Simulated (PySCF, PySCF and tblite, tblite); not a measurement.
# C5H5F2NO2: conformers and averaged spectra, part 3 of 3

PySCF and tblite. Atoms count from 0.

## 13. Shieldings, conformer 1: HSE06/pcSseg-1

The job: settings as JSON, then the geometry in Å.

```
{"job": {"xc": "HSE06", "basis": "pcSseg-1", "kind": "nmr", "pop": false}, "charge": 0, "multiplicity": 1}
C     -2.743313    -0.358664     0.026863
O     -1.427664    -0.827555     0.312996
C     -0.434492     0.028863     0.110870
O     -0.561069     1.153681    -0.285966
C      0.901699    -0.606195     0.472650
C      2.034129     0.065628    -0.302871
F      3.225932    -0.492886     0.059897
F      1.908949    -0.188514    -1.631578
C      2.102944     1.514066    -0.064320
N      2.230089     2.625420     0.154121
H     -2.916028    -0.375379    -1.050466
H     -3.425446    -1.038340     0.530649
H     -2.868000     0.661893     0.392154
H      1.082605    -0.481718     1.543119
H      0.885250    -1.672310     0.239112
```

What it wrote:

```text
coarse grid: 13936 points
cycle   1  E = -597.4129104019  dE =  1.717e+00  |g| = 1.185e+00  |ddm| = 3.555e+00
cycle   2  E = -596.5967655736  dE =  8.161e-01  |g| = 2.385e+00  |ddm| = 2.411e+00
cycle   3  E = -597.6384259542  dE = -1.042e+00  |g| = 3.994e-01  |ddm| = 1.859e+00
cycle   4  E = -597.6674097538  dE = -2.898e-02  |g| = 1.304e-01  |ddm| = 3.168e-01
cycle   5  E = -597.6702084172  dE = -2.799e-03  |g| = 4.864e-02  |ddm| = 9.951e-02
cycle   6  E = -597.6706417283  dE = -4.333e-04  |g| = 1.914e-02  |ddm| = 4.054e-02
cycle   7  E = -597.6707053492  dE = -6.362e-05  |g| = 5.421e-03  |ddm| = 1.432e-02
cycle   8  E = -597.6707117824  dE = -6.433e-06  |g| = 7.673e-04  |ddm| = 3.760e-03
final grid: 139520 points
cycle   9  E = -597.7662513663  dE = -4.994e-05  |g| = 1.287e-02  |ddm| = 3.310e-02
cycle  10  E = -597.7662147746  dE =  3.659e-05  |g| = 1.931e-02  |ddm| = 2.062e-02
cycle  11  E = -597.7662746521  dE = -5.988e-05  |g| = 1.416e-03  |ddm| = 1.252e-02
cycle  12  E = -597.7662749899  dE = -3.378e-07  |g| = 5.551e-04  |ddm| = 1.161e-03
cycle  13  E = -597.7662750304  dE = -4.049e-08  |g| = 2.641e-04  |ddm| = 4.865e-04
cycle  14  E = -597.7662750442  dE = -1.380e-08  |g| = 7.087e-05  |ddm| = 1.972e-04
cycle  15  E = -597.7662750450  dE = -8.845e-10  |g| = 2.566e-05  |ddm| = 5.631e-05
converged SCF energy = -597.7662750450

GIAO shielding tensors (ppm)
atom      isotropic    diamagn.    paramagn.     s11        s22        s33       span
  0 C      131.933     244.348    -112.416     98.988    117.450    179.360     80.372
  1 O      138.708     401.284    -262.576    -44.430    225.069    235.485    279.915
  2 C       13.134     254.191    -241.057    -87.017     53.301     73.117    160.134
  3 O     -111.624     405.650    -517.274   -404.867   -241.696    311.690    716.557
  4 C      139.014     251.848    -112.835    119.166    131.395    166.480     47.313
  5 C       70.898     242.966    -172.068     49.265     74.601     88.828     39.563
  6 F      278.813     466.237    -187.424    160.514    332.049    343.876    183.363
  7 F      280.845     473.624    -192.779    177.623    321.082    343.829    166.205
  8 C       69.468     261.516    -192.049    -46.673    -41.967    297.043    343.716
  9 N      -53.671     337.486    -391.157   -213.917   -207.257    260.162    474.079
 10 H       27.948      28.885      -0.937     23.776     25.879     34.190     10.414
 11 H       27.895      27.755       0.140     23.969     26.234     33.481      9.512
 12 H       27.108      29.103      -1.995     23.457     25.659     32.207      8.749
 13 H       28.652      29.923      -1.272     25.541     28.453     31.962      6.421
 14 H       28.586      30.677      -2.091     24.554     29.177     32.027      7.474
```

Run time: 55 s. Hardware: 1 thread of Arm Neoverse V1, shared host; peak memory 1.1 GiB.

This run: HOMO -8.38 eV, LUMO -0.85 eV; dipole 5.16 D.

## 14. Shieldings, conformer 2: HSE06/pcSseg-1

The job: settings as JSON, then the geometry in Å.

```
{"job": {"xc": "HSE06", "basis": "pcSseg-1", "kind": "nmr", "pop": false}, "charge": 0, "multiplicity": 1}
C     -2.638714     0.507428    -0.418166
O     -1.285515     0.430475     0.016896
C     -0.625894    -0.679892    -0.287180
O     -1.085388    -1.626313    -0.858300
C      0.821943    -0.587074     0.203387
C      1.665393     0.221050    -0.788953
F      1.644784    -0.348645    -2.021876
F      1.160114     1.472619    -0.954085
C      3.052448     0.314790    -0.311828
N      4.118710     0.376347     0.086610
H     -3.196987    -0.363603    -0.070241
H     -3.040799     1.421513     0.010004
H     -2.681549     0.544456    -1.507986
H      0.848679    -0.082659     1.170023
H      1.238361    -1.592503     0.277780
```

What it wrote:

```text
coarse grid: 13936 points
cycle   1  E = -597.4089531502  dE =  1.717e+00  |g| = 1.193e+00  |ddm| = 3.578e+00
cycle   2  E = -596.5531355605  dE =  8.558e-01  |g| = 2.431e+00  |ddm| = 2.426e+00
cycle   3  E = -597.6362073741  dE = -1.083e+00  |g| = 4.161e-01  |ddm| = 1.914e+00
cycle   4  E = -597.6675460662  dE = -3.134e-02  |g| = 1.337e-01  |ddm| = 3.315e-01
cycle   5  E = -597.6705176060  dE = -2.972e-03  |g| = 4.356e-02  |ddm| = 9.985e-02
cycle   6  E = -597.6708575092  dE = -3.399e-04  |g| = 1.836e-02  |ddm| = 3.738e-02
cycle   7  E = -597.6709187065  dE = -6.120e-05  |g| = 5.975e-03  |ddm| = 1.384e-02
cycle   8  E = -597.6709257744  dE = -7.068e-06  |g| = 8.433e-04  |ddm| = 4.136e-03
final grid: 139520 points
cycle   9  E = -597.7649356689  dE = -4.751e-05  |g| = 1.267e-02  |ddm| = 3.153e-02
cycle  10  E = -597.7649016510  dE =  3.402e-05  |g| = 1.915e-02  |ddm| = 1.897e-02
cycle  11  E = -597.7649590217  dE = -5.737e-05  |g| = 1.614e-03  |ddm| = 1.152e-02
cycle  12  E = -597.7649595039  dE = -4.822e-07  |g| = 6.048e-04  |ddm| = 1.280e-03
cycle  13  E = -597.7649595439  dE = -4.007e-08  |g| = 2.479e-04  |ddm| = 5.140e-04
cycle  14  E = -597.7649595757  dE = -3.179e-08  |g| = 8.215e-05  |ddm| = 1.926e-04
cycle  15  E = -597.7649595770  dE = -1.256e-09  |g| = 2.330e-05  |ddm| = 6.202e-05
cycle  16  E = -597.7649595771  dE = -9.459e-11  |g| = 7.541e-06  |ddm| = 1.851e-05
converged SCF energy = -597.7649595771

GIAO shielding tensors (ppm)
atom      isotropic    diamagn.    paramagn.     s11        s22        s33       span
  0 C      131.253     242.767    -111.514     99.932    115.219    178.608     78.675
  1 O      133.834     403.219    -269.385    -50.006    221.084    230.423    280.430
  2 C       16.003     251.441    -235.438    -85.667     62.786     70.890    156.557
  3 O     -132.739     401.589    -534.328   -431.191   -254.173    287.148    718.338
  4 C      135.331     251.331    -116.000    121.820    131.512    152.662     30.841
  5 C       71.851     236.675    -164.824     46.325     76.757     92.472     46.147
  6 F      278.458     471.376    -192.918    166.728    322.448    346.199    179.471
  7 F      278.249     475.142    -196.892    165.771    320.873    348.103    182.331
  8 C       68.472     260.885    -192.413    -46.469    -45.132    297.018    343.487
  9 N      -47.356     337.001    -384.356   -209.465   -202.074    269.472    478.937
 10 H       27.516      27.857      -0.341     23.812     25.353     33.382      9.569
 11 H       27.848      28.017      -0.169     24.067     26.202     33.275      9.207
 12 H       27.840      28.206      -0.366     23.707     26.051     33.762     10.055
 13 H       28.559      31.343      -2.784     25.725     28.773     31.179      5.454
 14 H       28.750      30.188      -1.438     25.617     28.532     32.100      6.483
```

Wall time 56 s (1 thread of Arm Neoverse V1, shared host); peak memory 1.1 GiB.

Key values: HOMO -8.26 eV, LUMO -1.16 eV; dipole 3.47 D.

## 15. Shieldings, conformer 3: HSE06/pcSseg-1

The job: settings as JSON, then the geometry in Å.

```
{"job": {"xc": "HSE06", "basis": "pcSseg-1", "kind": "nmr", "pop": false}, "charge": 0, "multiplicity": 1}
C      2.816697     0.691558     0.110607
O      1.418474     0.914370    -0.048111
C      0.624841    -0.113501     0.256331
O      1.002402    -1.177978     0.643399
C     -0.831303     0.300216     0.027110
C     -1.815443    -0.824388     0.355834
F     -1.575134    -1.922598    -0.404564
F     -1.696505    -1.215661     1.649958
C     -3.191510    -0.360952     0.114978
N     -4.244855     0.028444    -0.081195
H      3.044414     0.443631     1.148768
H      3.143086    -0.130553    -0.528717
H      3.303344     1.619062    -0.178112
H     -1.051412     1.166770     0.654312
H     -0.951510     0.589570    -1.019091
```

What it wrote:

```text
coarse grid: 13936 points
cycle   1  E = -597.4114594248  dE =  1.713e+00  |g| = 1.185e+00  |ddm| = 3.611e+00
cycle   2  E = -596.6078928663  dE =  8.036e-01  |g| = 2.376e+00  |ddm| = 2.513e+00
cycle   3  E = -597.6382429351  dE = -1.030e+00  |g| = 3.944e-01  |ddm| = 1.968e+00
cycle   4  E = -597.6664135967  dE = -2.817e-02  |g| = 1.282e-01  |ddm| = 3.217e-01
cycle   5  E = -597.6691107219  dE = -2.697e-03  |g| = 4.563e-02  |ddm| = 9.879e-02
cycle   6  E = -597.6694920065  dE = -3.813e-04  |g| = 1.833e-02  |ddm| = 3.958e-02
cycle   7  E = -597.6695530667  dE = -6.106e-05  |g| = 5.373e-03  |ddm| = 1.380e-02
cycle   8  E = -597.6695587080  dE = -5.641e-06  |g| = 7.443e-04  |ddm| = 3.674e-03
final grid: 139520 points
cycle   9  E = -597.7652740826  dE = -4.784e-05  |g| = 1.291e-02  |ddm| = 3.226e-02
cycle  10  E = -597.7652368228  dE =  3.726e-05  |g| = 1.952e-02  |ddm| = 1.877e-02
cycle  11  E = -597.7652982020  dE = -6.138e-05  |g| = 1.723e-03  |ddm| = 1.169e-02
cycle  12  E = -597.7652987821  dE = -5.801e-07  |g| = 6.103e-04  |ddm| = 1.426e-03
cycle  13  E = -597.7652983676  dE =  4.145e-07  |g| = 2.364e-04  |ddm| = 5.019e-04
cycle  14  E = -597.7652983781  dE = -1.047e-08  |g| = 8.841e-05  |ddm| = 1.965e-04
cycle  15  E = -597.7652983795  dE = -1.460e-09  |g| = 2.680e-05  |ddm| = 6.782e-05
cycle  16  E = -597.7652983797  dE = -1.396e-10  |g| = 7.549e-06  |ddm| = 2.271e-05
converged SCF energy = -597.7652983797

GIAO shielding tensors (ppm)
atom      isotropic    diamagn.    paramagn.     s11        s22        s33       span
  0 C      131.599     242.815    -111.216    100.602    115.970    178.224     77.621
  1 O      143.327     402.018    -258.691    -39.830    222.426    247.386    287.216
  2 C       15.648     251.461    -235.812    -85.406     63.458     68.892    154.297
  3 O     -116.165     402.992    -519.157   -409.637   -248.718    309.860    719.497
  4 C      139.485     253.273    -113.788    121.597    123.892    172.967     51.370
  5 C       72.920     238.082    -165.162     49.355     77.712     91.693     42.338
  6 F      285.438     472.953    -187.514    170.298    320.990    365.026    194.728
  7 F      285.465     471.954    -186.490    170.381    321.021    364.992    194.611
  8 C       68.485     260.560    -192.075    -46.445    -45.022    296.923    343.368
  9 N      -45.198     337.015    -382.213   -206.414   -202.137    272.957    479.371
 10 H       27.660      27.932      -0.272     23.804     25.610     33.566      9.762
 11 H       27.661      28.292      -0.630     23.804     25.611     33.568      9.764
 12 H       27.869      27.509       0.359     24.087     26.177     33.343      9.256
 13 H       28.616      31.351      -2.735     24.776     29.503     31.568      6.792
 14 H       28.618      31.812      -3.194     24.784     29.501     31.569      6.785
```

Run time: 55 s. Hardware: 1 thread of Arm Neoverse V1, shared host; peak memory 1.1 GiB.

In short: HOMO -8.30 eV, LUMO -0.93 eV; dipole 4.51 D.

## 16. Boltzmann average: properties at HSE06/pcSseg-1

The job: settings as JSON, then the geometry in Å.

```
{"job": {"study": "conf", "smiles": "COC(=O)CC(F)(F)C#N", "search": {"seed": 3175, "n_embed": 150, "ff_keep": 22, "window": 3.0, "nmax": 6, "temps": [220, 260, 298.15, 340, 380], "t_ref": 298.15, "order": 0.001}, "level": {"nmr": {"xc": "HSE06", "basis": "pcSseg-1"}, "change": "HSE06/pcSseg-1", "top": 4}, "kind": "conf"}, "charge": 0, "multiplicity": 1}
C     -2.743313    -0.358664     0.026863
O     -1.427664    -0.827555     0.312996
C     -0.434492     0.028863     0.110870
O     -0.561069     1.153681    -0.285966
C      0.901699    -0.606195     0.472650
C      2.034129     0.065628    -0.302871
F      3.225932    -0.492886     0.059897
F      1.908949    -0.188514    -1.631578
C      2.102944     1.514066    -0.064320
N      2.230089     2.625420     0.154121
H     -2.916028    -0.375379    -1.050466
H     -3.425446    -1.038340     0.530649
H     -2.868000     0.661893     0.392154
H      1.082605    -0.481718     1.543119
H      0.885250    -1.672310     0.239112
```

What it wrote:

```text
conformer  sym    E(xTB)   E(DFT)   G(298.15 K)  weight  dipole/D
    1     C1      0.000    0.000    0.000   0.7650    5.158
    2     C1      1.441    0.935    1.020   0.1367    3.469
    3     Cs      2.582    0.832    1.215   0.0984    4.513

mean shielding (ppm) by class
class atoms           220 K      260 K   298.15 K      340 K      380 K
  0 C  0            131.853    131.828    131.807    131.787    131.772
  1 O  1            138.617    138.554    138.497     138.44    138.393
  2 C  2             13.546      13.67     13.773     13.869     13.946
  3 O  3           -113.701   -114.384   -114.956   -115.495    -115.93
  4 C  4            138.738     138.64    138.557    138.478    138.414
  5 C  5             71.116     71.177     71.227     71.273      71.31
  6 F  6,7           280.09    280.142     280.18    280.214     280.24
  7 C  8             69.317     69.272     69.235       69.2     69.173
  8 N  9            -52.562     -52.24    -51.974    -51.728     -51.53
  9 H  10,11,12      27.663     27.666      27.67     27.673     27.675
 10 H  13,14         28.622     28.623     28.624     28.624     28.625
```

Wall time 2.8 min (1 thread of Arm Neoverse V1, shared host). This counts the runs that the step sums up.

Against the first level, at 298 K (shieldings, ppm; largest changes first):

| atoms | KT2/pcSseg-1 in acetone | HSE06/pcSseg-1 | change |
| --- | --- | --- | --- |
| O3 | -62.4 | -115.0 | -52.5 |
| N9 | -14.3 | -52.0 | -37.7 |
| F6, F7 | 263.2 | 280.2 | +17.0 |
| O1 | 127.9 | 138.5 | +10.6 |
| C8 | 77.3 | 69.2 | -8.0 |
| C2 | 21.2 | 13.8 | -7.4 |
| C5 | 69.4 | 71.2 | +1.9 |
| H13, H14 | 28.05 | 28.62 | +0.58 |
| C0 | 131.4 | 131.8 | +0.4 |
| C4 | 138.2 | 138.6 | +0.3 |

Weights: from PBE0/def2-SVP in acetone energies 1: 84 %, 2: 5 %, 3: 11 %; from HSE06/pcSseg-1 energies 1: 76 %, 2: 14 %, 3: 10 % (with a dispersion term where the level has one and the same thermal terms, so they don't follow from the SCF energies alone). Times: 4 min and 2.8 min.

## 17. Results

This closing draws on all 3 parts.

| quantity | value |
| --- | --- |
| conformers | 3; the first in weight is no. 1 (C1), 84 % at 298 K |
| root-mean-square dipole | 5.90 D |
| averaged 13C shifts (KT2/pcSseg-1 in acetone) | 165.2, 117.1, 109.2, 55.1, 48.2 ppm |
| averaged 1H shifts (KT2/pcSseg-1 in acetone) | 4.17, 3.55 ppm |

In words: At 298 K conformer 1 holds 84 % of the ensemble (91 % at 220 K, 78 % at 380 K). Among conformers over 5 %, C4 differs by 4.4 ppm, while the average moves by 0.2 ppm from 220 to 380 K. Among vicinal couplings, F6–H13 differs most between the conformers listed (5.6 for no. 1, 26.4 for no. 3, 29.1 for no. 2; average 9.0 Hz). Going from KT2/pcSseg-1 in acetone to HSE06/pcSseg-1 moves O3 most, by 52.5 ppm of raw shielding; the energies behind both averages, dispersion terms included where typed, rank the same conformer first.
